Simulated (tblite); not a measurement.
# B2SiNH4F (SMILES NB1[SiH2]B1F): GFN1-xTB

What is the energy change on altering one bond length of B2SiNH4F at GFN1-xTB? Input form: a Python script.

The results are computed with tblite 0.8.0.

31 further runs of the same task are left out: 31 set aside as unsound or not needed.

**1. The structure to begin with**

B2SiNH4F: 9 atoms, total charge 0, spin state singlet. SMILES: `NB1[SiH2]B1F`. Geometry: relaxed at GFN2-xTB.

Bond lengths: N1–B2 1.390 Å, B2–Si3 2.080 Å, B2–B4 1.517 Å, Si3–B4 1.948 Å, B4–F5 1.355 Å, N1–H6 1.007 Å, N1–H7 1.006 Å, Si3–H8 1.473 Å, Si3–H9 1.475 Å. Some angles: N1–B2–Si3 119.0°, N1–B2–B4 155.5°, Si3–B2–B4 63.3°, B2–Si3–B4 44.1°, B2–B4–Si3 72.5°, B2–B4–F5 144.8°, Si3–B4–F5 119.4°, B2–N1–H6 123.2°, B2–N1–H7 124.7°, B2–Si3–H8 144.0°.

**2. Energy and forces at GFN1-xTB**

Contents of molecule.xyz:

```xyz
9
start geometry
N     -0.145530     1.754580     0.026910
B     -0.162090     0.503060    -0.577430
Si     0.024610    -1.192720     0.611740
B      0.448650    -0.722550    -1.230870
F      0.293380    -1.650480    -2.205970
H      0.382920     2.533720    -0.331250
H     -0.649730     1.993330     0.864610
H     -0.539130    -2.526790     0.881460
H      0.346920    -0.692160     1.960790
```

Contents of xtb_job.py:

```python
import json
import numpy as np
from tblite.interface import Calculator
from tblite.interface import symbols_to_numbers

symbols = list(map(str, np.loadtxt("molecule.xyz", skiprows=2, usecols=0, dtype=str, ndmin=1)))
numbers = np.array(symbols_to_numbers(symbols))
positions = np.loadtxt("molecule.xyz", skiprows=2, usecols=(1, 2, 3), ndmin=2) / 0.52917721

calculator = Calculator("GFN1-xTB", numbers, positions, charge=0, uhf=0)
calculator.set("verbosity", 0)
calculator.set("accuracy", 0.1)
calculator.add("spin-polarization", 1.0)
wfn = calculator.singlepoint()

print(f"E(total): {wfn.get('energy'):.8f} Eh")
eps = np.atleast_2d(wfn.get("orbital-energies")) * 27.211386
occ = np.atleast_2d(wfn.get("orbital-occupations"))
filled = occ.sum(axis=0) if eps.shape[0] == 1 else occ[0]
homo = np.nonzero(filled > 0.5)[0].max()
print(f"HOMO {eps[0, homo]:.4f} eV")
if homo + 1 < eps.shape[1]:
    print(f"LUMO {eps[0, homo + 1]:.4f} eV, gap {eps[0, homo + 1] - eps[0, homo]:.4f} eV")
mu = wfn.get("dipole") * 2.541746
print(f"|mu|: {np.linalg.norm(mu):.4f} D, components " + " ".join(f"{c:.4f}" for c in mu))
q = wfn.get("charges")
g = wfn.get("gradient")
print("atom     charge      dE/dx        dE/dy        dE/dz   (Eh/bohr)")
for i, s in enumerate(symbols):
    print(f"{s:<2}{i + 1:<3} {q[i]:9.4f} {g[i, 0]:12.7f} {g[i, 1]:12.7f} {g[i, 2]:12.7f}")
print(f"gradient norm {np.linalg.norm(g):.6f} Eh/bohr")
out = {k: np.asarray(wfn.get(k)).tolist() for k in ("energy", "gradient", "charges", "dipole", "orbital-energies", "orbital-occupations")}
out.update(symbols=symbols, positions=(positions * 0.529177210903).tolist())
json.dump(out, open("results.json", "w"))
```

Started as:

```console
$ python xtb_job.py
```

Output:

```text
E(total): -15.15913730 Eh
HOMO -9.9414 eV
LUMO -7.4040 eV, gap 2.5374 eV
|mu|: 4.2074 D, components -0.2280 2.9150 3.0253
atom     charge      dE/dx        dE/dy        dE/dz   (Eh/bohr)
N 1     -0.4446   -0.0097512   -0.0167678   -0.0093907
B 2      0.0905    0.0314511    0.0036768    0.0085342
Si3      0.1885    0.0017184    0.0046148   -0.0136707
B 4      0.1836   -0.0314076    0.0003418    0.0021523
F 5     -0.3055    0.0092172    0.0028326    0.0071515
H 6      0.2117   -0.0015636    0.0027408   -0.0002914
H 7      0.2108    0.0010933    0.0024864    0.0035297
H 8     -0.0613   -0.0011918   -0.0030136   -0.0013807
H 9     -0.0737    0.0004342    0.0030881    0.0033657
gradient norm 0.054311 Eh/bohr
```

Wall time 0.39 s (1 thread of Intel Xeon at 2.50GHz (Skylake/Cascade Lake), shared host).

**3. The distorted shape**

Contents of molecule.xyz:

```xyz
9
start geometry
N      0.257817     1.563586    -0.643228
B      0.241257     0.312066    -1.247568
Si     0.427957    -1.383714    -0.058398
B      0.851997    -0.913544    -1.901008
F      0.696727    -1.841474    -2.876108
H      0.786267     2.342726    -1.001388
H     -0.649730     1.993330     0.864610
H     -0.135783    -2.717784     0.211322
H      0.750267    -0.883154     1.290652
```

Contents of xtb_job.py:

```python
import json
import numpy as np
from tblite.interface import Calculator
from tblite.interface import symbols_to_numbers

symbols = list(map(str, np.loadtxt("molecule.xyz", skiprows=2, usecols=0, dtype=str, ndmin=1)))
numbers = np.array(symbols_to_numbers(symbols))
positions = np.loadtxt("molecule.xyz", skiprows=2, usecols=(1, 2, 3), ndmin=2) / 0.529177210903

tb = Calculator("GFN1-xTB", numbers, positions, charge=0, uhf=0)
tb.set("verbosity", 0)
tb.set("accuracy", 0.1)
tb.add("spin-polarization", 1.0)
sp = tb.singlepoint()

print(f"Energy: {sp.get('energy'):.8f} Eh")
eps = np.atleast_2d(sp.get("orbital-energies")) * 27.211386
occ = np.atleast_2d(sp.get("orbital-occupations"))
filled = occ.sum(axis=0) if eps.shape[0] == 1 else occ[0]
homo = np.nonzero(filled > 0.5)[0].max()
print(f"HOMO {eps[0, homo]:.4f} eV")
if homo + 1 < eps.shape[1]:
    print(f"LUMO {eps[0, homo + 1]:.4f} eV, gap {eps[0, homo + 1] - eps[0, homo]:.4f} eV")
mu = sp.get("dipole") * 2.541746
print(f"dipole: {np.linalg.norm(mu):.4f} D, components " + " ".join(f"{c:.4f}" for c in mu))
q = sp.get("charges")
g = sp.get("gradient")
print("atom     charge      dE/dx        dE/dy        dE/dz   (Eh/bohr)")
for i, s in enumerate(symbols):
    print(f"{s:<2}{i + 1:<3} {q[i]:9.4f} {g[i, 0]:12.7f} {g[i, 1]:12.7f} {g[i, 2]:12.7f}")
print(f"gradient norm {np.linalg.norm(g):.6f} Eh/bohr")
out = {k: np.asarray(sp.get(k)).tolist() for k in ("energy", "gradient", "charges", "dipole", "orbital-energies", "orbital-occupations")}
out.update(symbols=symbols, positions=(positions * 0.529177210903).tolist())
json.dump(out, open("results.json", "w"))
```

Started as:

```console
$ python xtb_job.py
```

Output:

```text
Energy: -15.02765424 Eh
HOMO -10.0314 eV
LUMO -8.8635 eV, gap 1.1679 eV
dipole: 2.8768 D, components 0.1133 1.6979 2.3196
atom     charge      dE/dx        dE/dy        dE/dz   (Eh/bohr)
N 1     -0.3998    0.0207010    0.0055612   -0.0382079
B 2      0.1062    0.0363974   -0.0312163   -0.0076285
Si3      0.2165   -0.0020654    0.0050533   -0.0126813
B 4      0.2039   -0.0315120    0.0115011   -0.0027916
F 5     -0.3002    0.0088929   -0.0004420    0.0079756
H 6      0.2172    0.0040626   -0.0032468   -0.0119474
H 7      0.0755   -0.0371396    0.0144448    0.0603941
H 8     -0.0580   -0.0005461   -0.0028461    0.0001160
H 9     -0.0612    0.0012092    0.0011908    0.0047711
gradient norm 0.105748 Eh/bohr
```

It took 0.35 s on 1 thread of Intel Xeon at 2.50GHz (Skylake/Cascade Lake), shared host.

**4. Results**

At GFN1-xTB:

```
                                                         quantity         value
                                        first shape: total energy  -15.15914 Eh
                                       first shape: dipole moment        4.21 D
                                         first shape: HOMO energy      -9.94 eV
                                         first shape: LUMO energy      -7.40 eV
                                       first shape: HOMO–LUMO gap       2.54 eV
                            first shape: largest force on an atom    1.686 eV/Å
                                    distorted shape: total energy  -15.02765 Eh
                                   distorted shape: dipole moment        2.88 D
                                     distorted shape: HOMO energy     -10.03 eV
                                     distorted shape: LUMO energy      -8.86 eV
                                   distorted shape: HOMO–LUMO gap       1.17 eV
                        distorted shape: largest force on an atom    3.721 eV/Å
energy change with the N1–H7 bond stretched from 1.006 to 1.812 Å      3.578 eV
```

What this shows: With the N1–H7 bond stretched from 1.006 to 1.812 Å the energy rises by 3.58 eV (83 kcal/mol). The first shape isn't relaxed at this level, so the change isn't measured from a minimum. The largest force (first shape) is 1.69 eV/Å: the shape isn't a stationary point for this species at this level. Mulliken charges (distorted shape) run from -0.40 on N1 to +0.22 on H6.
